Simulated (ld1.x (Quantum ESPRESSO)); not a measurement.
# How the radius of the local potential shapes a PAW potential for Au

Aim: generate and test one potential in full, then change the radius of the local potential and see what happens to hardness, ghosts and transferability.

The numbers are computed with ld1.x (Quantum ESPRESSO) 7.5 (PBEsol, scalar-relativistic, spin-unpolarised reference atom).

2 further runs of the same task are left out: 2 that didn't finish.

### Step 1. Settings

Typed settings, in words:

```json
{"element": "gold (Au, Z = 79)", "type": "PAW", "frozen core": "[Kr] 4d10 4f14 5s2", "valence charge": "17", "reference configuration": "5p6 5d9 6s2 6p0", "partial waves": "6s (bound): rcut 2.05, rcutus 2.55 bohr; 6s channel at -0.15 Ry: rcut 2.05, rcutus 2.55 bohr; 5p (bound): rcut 1.55, rcutus 1.75 bohr; 6p (bound, empty): rcut 1.55, rcutus 1.75 bohr; 5d (bound): rcut 1.55, rcutus 2.05 bohr; 5d channel at -0.1 Ry: rcut 1.55, rcutus 2.05 bohr", "local potential": "all-electron potential smoothed inside 2.40 bohr (lloc = -1)", "core correction": "a·sin(br)/r model core, default radius (core density twice the valence density)", "augmentation charge": "BESSEL, radius 1.60 bohr"}
```

The nodes and maxima of the atom's own shells, from an earlier all-electron run, set the scale for the radii.

All-electron outer shells of the reference configuration (PBEsol, scalar-relativistic, ld1.x):

```tsv
shell	level (eV)	outermost node (bohr)	outermost maximum (bohr)
5s	-111.35	0.48	0.84
4f	-84.23	–	0.37
5p	-62.55	0.52	0.96
5d	-8.97	0.56	1.20
6s	-6.71	1.11	2.27
6p	-1.05	1.31	3.34
```

### Step 2. Generation of the first potential

Au.in

```
 &input
   title='Au', zed=79., rel=1, dft='PBESOL', iswitch=3,
   config='[Xe] 4f14 5d9 6s2 6p0',
   nld=3, rlderiv=2.75, eminld=-7.0, emaxld=5.0, deld=0.02
 /
 &inputp
   pseudotype=3, lpaw=.true., tm=.true., lloc=-1, rcloc=2.40,
   nlcc=.true.,
   which_augfun='BESSEL', rmatch_augfun=1.60,
   file_pseudopw='Au.UPF', file_wfcaegen='ae.wfc', file_wfcncgen='nc.wfc', file_beta='beta', file_chi='chi', file_wfcusgen='us.wfc'
 /
6
6S  1  0   2.00   0.00  2.05  2.55  0.0
6S  1  0   0.00  -0.15  2.05  2.55  0.0
5P  2  1   6.00   0.00  1.55  1.75  0.0
6P  3  1   0.00   0.00  1.55  1.75  0.0
5D  3  2   9.00   0.00  1.55  2.05  0.0
5D  3  2   0.00  -0.10  1.55  2.05  0.0
 &test
   configts(1)='5p6 5d9 6s2 6p0'
 /
```

The run is started by

```sh
$ ld1.x < Au.in > Au.out
```

Output in Au.out (without the banner and most projector matrices):

```text
     Program LD1 v.7.5
     --------------------------- All-electron run ----------------------------

     Au
     scalar relativistic calculation

     atomic number is 79.00
     dft =PBESOL   lsd =0 sic =0 latt =0  beta=0.20 tr2=1.0E-14
     Exchange-correlation= PBESOL
                           (   1   4  10   8   0   0   0)
     mesh =1279 r(mesh) = 100.03820 a.u. xmin = -7.00 dx = 0.01250
     1 Ry =  13.60569312 eV, c = 137.03599908

     n l     nl                  e(Ry)          e(Ha)          e(eV)
     1 0     1S 1( 2.00)     -5935.9758     -2967.9879    -80763.0656
     2 0     2S 1( 2.00)     -1047.5348      -523.7674    -14252.4374
     2 1     2P 1( 6.00)      -905.6060      -452.8030    -12321.3978
     3 0     3S 1( 2.00)      -247.4009      -123.7005     -3366.0611
     3 1     3P 1( 6.00)      -206.2450      -103.1225     -2806.1056
     4 0     4S 1( 2.00)       -53.8468       -26.9234      -732.6232
     4 1     4P 1( 6.00)       -40.3532       -20.1766      -549.0331
     3 2     3D 1(10.00)      -162.3017       -81.1508     -2208.2267
     5 0     5S 1( 2.00)        -8.1842        -4.0921      -111.3524
     5 1     5P 1( 6.00)        -4.5974        -2.2987       -62.5508
     4 2     4D 1(10.00)       -24.1656       -12.0828      -328.7900
     4 3     4F 1(14.00)        -6.1905        -3.0953       -84.2262
     5 2     5D 1( 9.00)        -0.6594        -0.3297        -8.9718
     6 0     6S 1( 2.00)        -0.4932        -0.2466        -6.7107
     6 1     6P 1( 0.00)        -0.0774        -0.0387        -1.0532

     final scf error:  7.9E-15 reached in  30 iterations

     Etot =  -38013.107863 Ry,  -19006.553931 Ha, -517194.680231 eV

     Ekin =   42540.512346 Ry,   21270.256173 Ha,  578793.156281 eV
     Encl =  -94594.518881 Ry,  -47297.259440 Ha,-1287023.995009 eV
     Eh   =   14754.635579 Ry,    7377.317789 Ha,  200747.043824 eV
     Exc  =    -713.736907 Ry,    -356.868454 Ha,   -9710.885327 eV

     normalization and overlap integrals

     s(1S/1S) =  1.000000  <r> =   0.0169  <r2> =    0.0004  r(max) =   0.0104
     s(2S/2S) =  1.000000  <r> =   0.0711  <r2> =    0.0060  r(max) =   0.0604
     s(2P/2P) =  1.000000  <r> =   0.0643  <r2> =    0.0050  r(max) =   0.0501
     s(3S/3S) =  1.000000  <r> =   0.1839  <r2> =    0.0387  r(max) =   0.1704
     s(3P/3P) =  1.000000  <r> =   0.1852  <r2> =    0.0398  r(max) =   0.1683
     s(4S/4S) =  1.000000  <r> =   0.4071  <r2> =    0.1870  r(max) =   0.3841
     s(4P/4P) =  1.000000  <r> =   0.4337  <r2> =    0.2138  r(max) =   0.4038
     s(3D/3D) =  1.000000  <r> =   0.1677  <r2> =    0.0329  r(max) =   0.1378
     s(5S/5S) =  1.000000  <r> =   0.9252  <r2> =    0.9604  r(max) =   0.8441
     s(5P/5P) =  1.000000  <r> =   1.0688  <r2> =    1.2925  r(max) =   0.9565
     s(4D/4D) =  1.000000  <r> =   0.4585  <r2> =    0.2429  r(max) =   0.4088
     s(4F/4F) =  1.000000  <r> =   0.4986  <r2> =    0.3013  r(max) =   0.3746
     s(5D/5D) =  1.000000  <r> =   1.5645  <r2> =    2.9327  r(max) =   1.1979
     s(6S/6S) =  1.000000  <r> =   2.7434  <r2> =    8.6479  r(max) =   2.2661
     s(6P/6P) =  1.000000  <r> =   4.5597  <r2> =   25.1688  r(max) =   3.3386

     ------------------------ End of All-electron run ------------------------

     --------------------- Generating PAW atomic setup --------------------

      Generating local potential from pseudized AE potential:
      Matching radius rcloc =   2.4000

      Local pseudo, rcloc= 2.412 Estimated cut-off energy=     4.33 Ry

      Computing core charge for nlcc:

       r > 0.77 : true rho core
       r < 0.77 : rho core = a sin(br)/r    a=  44.26  b=   3.39

      Integrated core pseudo-charge :  14.34
      Wfc-us  6S rcutus= 2.536  Estimated cut-off energy=     7.19 Ry
      Wfc-us  6S rcutus= 2.536  Estimated cut-off energy=     7.81 Ry
      Wfc-us  5P rcutus= 1.743  Estimated cut-off energy=    28.49 Ry
      Wfc-us  6P rcutus= 1.743  Estimated cut-off energy=    52.67 Ry
      Wfc-us  5D rcutus= 2.025  Estimated cut-off energy=    28.64 Ry
      Wfc-us  5D rcutus= 2.025  Estimated cut-off energy=    32.80 Ry

     Required augmentation: BESSEL   radius:    1.600000
     Suggested rho cutoff for augmentation:  37.97 Ry

     Estimated PAW energy = -887.956834 Ryd

     The PAW screened D coefficients
     1.30804     1.01101     0.00000     0.00000     0.00000     0.00000
     1.01101     0.78207     0.00000     0.00000     0.00000     0.00000
     0.00000     0.00000    -4.64016    -0.84256     0.00000     0.00000
     0.00000     0.00000    -0.84256    -0.68906     0.00000     0.00000
     0.00000     0.00000     0.00000     0.00000    -1.59339    -0.93232
     0.00000     0.00000     0.00000     0.00000    -0.93232    -0.54607

     The PAW descreened D coefficients (US)
    -0.37495    -0.28673     0.00000     0.00000     0.00000     0.00000
    -0.28673    -0.21913     0.00000     0.00000     0.00000     0.00000
     0.00000     0.00000    -3.60239    -1.49386     0.00000     0.00000
     0.00000     0.00000    -1.49386    -1.14637     0.00000     0.00000
     0.00000     0.00000     0.00000     0.00000    -0.18111    -0.05684
     0.00000     0.00000     0.00000     0.00000    -0.05684    -0.00386

     ------------------- End of pseudopotential generation -------------------

     [... the all-electron block is printed once more ...]


     Computing logarithmic derivative in   2.75061
     Computing logarithmic derivative in   2.75061
     Computing the partial wave expansion
     R is outside the sphere for l=    0 j= 0.00
     R is outside the sphere for l=    0 j= 0.00
     R is outside the sphere for l=    1 j= 0.00
     R is outside the sphere for l=    1 j= 0.00
     R is outside the sphere for l=    2 j= 0.00
     R is outside the sphere for l=    2 j= 0.00

     ---------------------- Testing the pseudopotential ----------------------

     Au
     scalar relativistic calculation

     atomic number is 79.00   valence charge is 17.00
     dft = SLA  PW   PSX  PSC   lsd =0 sic =0 latt =0  beta=0.20 tr2=1.0E-14
     mesh =1279 r(mesh) = 100.03820 xmin = -7.00 dx = 0.01250

     n l     nl             e AE (Ry)        e PS (Ry)    De AE-PS (Ry)
     2 1     5P   1( 6.00)       -4.59740       -4.59740       -0.00000
     3 2     5D   1( 9.00)       -0.65941       -0.65941        0.00000
     1 0     6S   1( 2.00)       -0.49323       -0.49323        0.00000
     3 1     6P   1( 0.00)       -0.07741       -0.07741        0.00000

     eps = 8.7E-15  iter =  5

     Etot =  -38013.107863 Ry,  -19006.553931 Ha, -517194.680231 eV
     Etotps =  -887.956828 Ry,    -443.978414 Ha,  -12081.268103 eV

     Ekin =     367.174102 Ry,     183.587051 Ha,    4995.658155 eV
     Encl =    -717.591602 Ry,    -358.795801 Ha,   -9763.331129 eV
     Ehrt =     176.197585 Ry,      88.098792 Ha,    2397.290270 eV
     Ecxc =    -713.736912 Ry,    -356.868456 Ha,   -9710.885399 eV
     (Ecc =     -36.514779 Ry,     -18.257389 Ha,    -496.808875 eV)

     ---------------------- End of pseudopotential test ----------------------
```

Run time: 3.3 s. Hardware: 1 thread, shared host. This counts the later configuration tests of the new file too.

All-electron and pseudo partial waves u(r) = r·R(r), from the program's wave files:

```
r (bohr)    5p AE   5p PS    6p AE    6p PS
   0.128   0.4138  0.0434  -0.0797  -0.0357
   0.255  -0.3344  0.1645   0.0660  -0.1303
   0.382  -0.5673  0.3417   0.1050  -0.2539
   0.510  -0.0267  0.5458  -0.0067  -0.3691
   0.638   0.5794  0.7408  -0.1225  -0.4404
   0.765   0.9654  0.8943  -0.1829  -0.4486
   0.893   1.1250  0.9871  -0.1870  -0.3943
   1.020   1.1230  1.0091  -0.1508  -0.2952
   1.148   1.0294  0.9652  -0.0907  -0.1752
   1.275   0.8965  0.8716  -0.0207  -0.0594
   1.402   0.7547  0.7495   0.0512   0.0393
   1.530   0.6197  0.6199   0.1208   0.1192
   1.658   0.5004  0.5005   0.1847   0.1847
   1.785   0.4000  0.4000   0.2413   0.2413
   1.912   0.3169  0.3169   0.2909   0.2909
   2.040   0.2489  0.2489   0.3339   0.3339
   2.168   0.1945  0.1945   0.3705   0.3705
   2.295   0.1516  0.1516   0.4008   0.4008
   2.422   0.1178  0.1178   0.4258   0.4258
   2.550   0.0911  0.0911   0.4462   0.4462
   2.678   0.0703  0.0703   0.4623   0.4623
   2.805   0.0543  0.0543   0.4745   0.4745
   2.932   0.0419  0.0419   0.4834   0.4834
   3.060   0.0321  0.0321   0.4894   0.4894
   3.188   0.0247  0.0247   0.4927   0.4927
   3.315   0.0190  0.0190   0.4938   0.4938
```

### Step 3. Configuration tests

Au.test.in

```
 &input
   title='Au', zed=79., rel=1, dft='PBESOL', iswitch=2,
   config='[Xe] 4f14 5d9 6s2 6p0'
 /
 &test
   file_pseudo='Au.UPF', nconf=8,
   configts(1)='5p6 5d9 6s2 6p0',
   configts(2)='5p6 5d10 6s1 6p0',
   configts(3)='5p6 5d10 6s0 6p0',
   configts(4)='5p6 5d9 6s0 6p0',
   configts(5)='5p6 5d7 6s0 6p0',
   configts(6)='5p6 5d8 6s0 6p0',
   configts(7)='5p6 5d9 6s1 6p0',
   configts(8)='5p5 5d10 6s1 6p0'
 /
```

The run is started by

```sh
$ ld1.x < Au.test.in > Au.test.out
```

Au.test.out, the pseudopotential blocks, each with the warnings that came before it:

```text
     ---------------------- Testing the pseudopotential ----------------------

     Au
     scalar relativistic calculation

     atomic number is 79.00   valence charge is 17.00
     dft =SLA  PW   PSX  PSC   lsd =0 sic =0 latt =0  beta=0.20 tr2=1.0E-14
     mesh =1279 r(mesh) = 100.03820 xmin = -7.00 dx = 0.01250

     n l     nl             e AE (Ry)        e PS (Ry)    De AE-PS (Ry)
     2 1     5P   1( 6.00)       -4.59740       -4.59740       -0.00000
     3 2     5D   1( 9.00)       -0.65941       -0.65941        0.00000
     1 0     6S   1( 2.00)       -0.49323       -0.49323        0.00000
     3 1     6P   1( 0.00)       -0.07741       -0.07741        0.00000

     eps = 8.6E-15  iter =  5

     Etot =  -38013.107863 Ry,  -19006.553931 Ha, -517194.680231 eV
     Etotps =  -887.956828 Ry,    -443.978414 Ha,  -12081.268103 eV

     Ekin =     367.174102 Ry,     183.587051 Ha,    4995.658155 eV
     Encl =    -717.591602 Ry,    -358.795801 Ha,   -9763.331129 eV
     Ehrt =     176.197585 Ry,      88.098792 Ha,    2397.290270 eV
     Ecxc =    -713.736912 Ry,    -356.868456 Ha,   -9710.885399 eV
     (Ecc =     -36.514779 Ry,     -18.257389 Ha,    -496.808875 eV)

     ---------------------- End of pseudopotential test ----------------------

     ---------------------- Testing the pseudopotential ----------------------

     Au
     [...]
     n l     nl             e AE (Ry)        e PS (Ry)    De AE-PS (Ry)
     2 1     5P   1( 6.00)       -4.39553       -4.39523       -0.00029
     3 2     5D   1(10.00)       -0.50724       -0.50716       -0.00008
     1 0     6S   1( 1.00)       -0.42628       -0.42619       -0.00009
     3 1     6P   1( 0.00)       -0.05160       -0.05167        0.00007

     eps = 4.6E-15  iter = 10

     Etot =  -38013.230814 Ry,  -19006.615407 Ha, -517196.353068 eV
     Etotps =  -888.079700 Ry,    -444.039850 Ha,  -12082.939870 eV
     dEtot_ae =      -0.122951 Ry
     dEtot_ps =      -0.122873 Ry,   Delta E=      -0.000079 Ry

     [...]
     ---------------------- End of pseudopotential test ----------------------

     Warning: n=2, l=1 expected 0 nodes, found 1
     ---------------------- Testing the pseudopotential ----------------------

     Au
     [...]
     n l     nl             e AE (Ry)        e PS (Ry)    De AE-PS (Ry)
     2 1     5P   1( 6.00)       -5.02497       -5.02381       -0.00116
     3 2     5D   1(10.00)       -1.12868       -1.12829       -0.00039
     1 0     6S   1( 0.00)       -0.97196       -0.97242        0.00046
     3 1     6P   1( 0.00)       -0.48608       -0.48624        0.00016

     eps = 1.9E-15  iter =  9

     Etot =  -38012.537066 Ry,  -19006.268533 Ha, -517186.914143 eV
     Etotps =  -887.385586 Ry,    -443.692793 Ha,  -12073.495963 eV
     dEtot_ae =       0.570797 Ry
     dEtot_ps =       0.571242 Ry,   Delta E=      -0.000445 Ry

     [...]
     ---------------------- End of pseudopotential test ----------------------

     ---------------------- Testing the pseudopotential ----------------------

     Au
     [...]
     n l     nl             e AE (Ry)        e PS (Ry)    De AE-PS (Ry)
     2 1     5P   1( 6.00)       -5.97702       -5.97721        0.00018
     3 2     5D   1( 9.00)       -2.01124       -2.01114       -0.00009
     1 0     6S   1( 0.00)       -1.67248       -1.67250        0.00002
     3 1     6P   1( 0.00)       -1.06545       -1.06547        0.00002

     eps = 1.4E-15  iter =  9

     Etot =  -38010.976112 Ry,  -19005.488056 Ha, -517165.676280 eV
     Etotps =  -885.824711 Ry,    -442.912356 Ha,  -12052.259181 eV
     dEtot_ae =       2.131751 Ry
     dEtot_ps =       2.132116 Ry,   Delta E=      -0.000365 Ry

     [...]
     ---------------------- End of pseudopotential test ----------------------
```

4 tests gave no usable energy difference (5p6 5d7 6s0 6p0; 5p6 5d8 6s0 6p0; 5p6 5d9 6s1 6p0; 5p5 5d10 6s1 6p0); the test run stopped with "negative rho".

Energies count from the reference configuration 5p6 5d9 6s2 6p0; the error is all-electron less pseudo. A star marks tests that logged a warning.

```tsv
valence configuration	charge	ΔE all-electron (eV)	error AE − PS (meV)
5p6 5d10 6s1 6p0	0	-1.673	-1.1
5p6 5d10 6s0 6p0 *	+1	7.766	-6.1
5p6 5d9 6s0 6p0	+2	29.004	-5.0
```

### Step 4. Logarithmic derivatives

Taken from the files of the generation run. The phase is arctan(r·u′/u) with u = r·R, unwrapped, with energies in Ry. A pole is an energy at which the radial function vanishes at the test radius. The pseudo phase is shifted by a multiple of π to meet the all-electron one at the reference energy. Levels narrower than the energy grid can be missing from the poles. The last column is the largest difference on the grid between −1 and +1 Ry.

| channel | radius (bohr) | reference (Ry) | poles AE | poles PS | window around the reference with phases within 0.05 rad (Ry) | largest difference near zero (rad) |
| --- | --- | --- | --- | --- | --- | --- |
| s | 2.75 | -0.49 | 1.01 | 1.00, 3.09 | below 2.6 | 0.000 |
| p | 2.75 | -0.08 | -4.58, 2.56 | -4.58, 2.56 | the whole range | 0.000 |
| d | 2.75 | -0.66 | -0.42 | -0.42 | the whole range | 0.000 |

Phases (rad) along the scan:

```
E (Ry)    s AE    s PS    d AE    d PS
 -7.00   1.424   1.423   1.433   1.433
 -6.48   1.417   1.417   1.428   1.428
 -5.96   1.409   1.409   1.422   1.422
 -5.44   1.399   1.399   1.415   1.415
 -4.92   1.388   1.388   1.407   1.407
 -4.40   1.375   1.374   1.397   1.397
 -3.88   1.357   1.357   1.385   1.385
 -3.36   1.334   1.334   1.370   1.370
 -2.84   1.302   1.301   1.351   1.351
 -2.32   1.251   1.251   1.323   1.323
 -1.80   1.161   1.161   1.275   1.275
 -1.28   0.949   0.948   1.157   1.157
 -0.76   0.137   0.137  -0.499  -0.499
 -0.24  -1.082  -1.082  -1.671  -1.671
  0.28  -1.412  -1.412  -1.811  -1.811
  0.80  -1.538  -1.538  -1.932  -1.932
  1.32  -1.612  -1.613  -2.138  -2.138
  1.84  -1.670  -1.673  -2.684  -2.685
  2.36  -1.727  -1.743  -3.784  -3.784
  2.88  -1.798  -2.041  -4.306  -4.306
  3.40  -1.910  -4.915  -4.497  -4.496
  3.92  -2.146  -5.088  -4.592  -4.591
  4.44  -2.861  -5.448  -4.652  -4.651
  4.96  -3.943  -6.506  -4.695  -4.694
```

### Step 5. Cutoff and ghost test in a Bessel basis

This step uses the generator's waves and projectors in a separate script. Basis: spherical Bessel functions vanishing at 20 bohr, q² up to the cutoff; potential fixed at the reference.

All-electron valence levels (Ry): 6s -0.4932, 5p -4.5974, 6p -0.0774, 5d -0.6594. The lowest levels of each channel (Ry) by cutoff; the last column sums, over occupied levels, occupation times the distance from the level at 400 Ry. A positive value at high cutoff is not a bound level.

```
cutoff (Ry)     s #1     p #1     p #2     d #1    f #1  Σ f·Δε (mRy)
          8  -0.4933  -3.8656  -0.0219  -0.1263  0.1156        9189.9
         12  -0.4934  -4.3730  -0.0366  -0.4479  0.1156        3251.0
         15  -0.4934  -4.5183  -0.0435  -0.5555  0.1156        1410.9
         21  -0.4934  -4.5826  -0.0505  -0.6526  0.1156         150.3
         25  -0.4934  -4.5944  -0.0564  -0.6580  0.1156          31.4
         35  -0.4934  -4.5965  -0.0727  -0.6590  0.1156           9.4
         40  -0.4934  -4.5968  -0.0758  -0.6593  0.1156           5.0
         50  -0.4934  -4.5973  -0.0772  -0.6594  0.1156           1.1
         55  -0.4934  -4.5973  -0.0772  -0.6594  0.1156           1.0
         70  -0.4934  -4.5974  -0.0774  -0.6595  0.1156           0.3
        400  -0.4934  -4.5974  -0.0775  -0.6595  0.1156           0.0
```

The sum stays within 10 mRy from 35 Ry and within 1 mRy from 55 Ry. The sum leaves out empty levels, which can need more. Ghost test: no level below the all-electron spectrum of its channel (s, p, d, f tested).

[end of part 1 of 2]
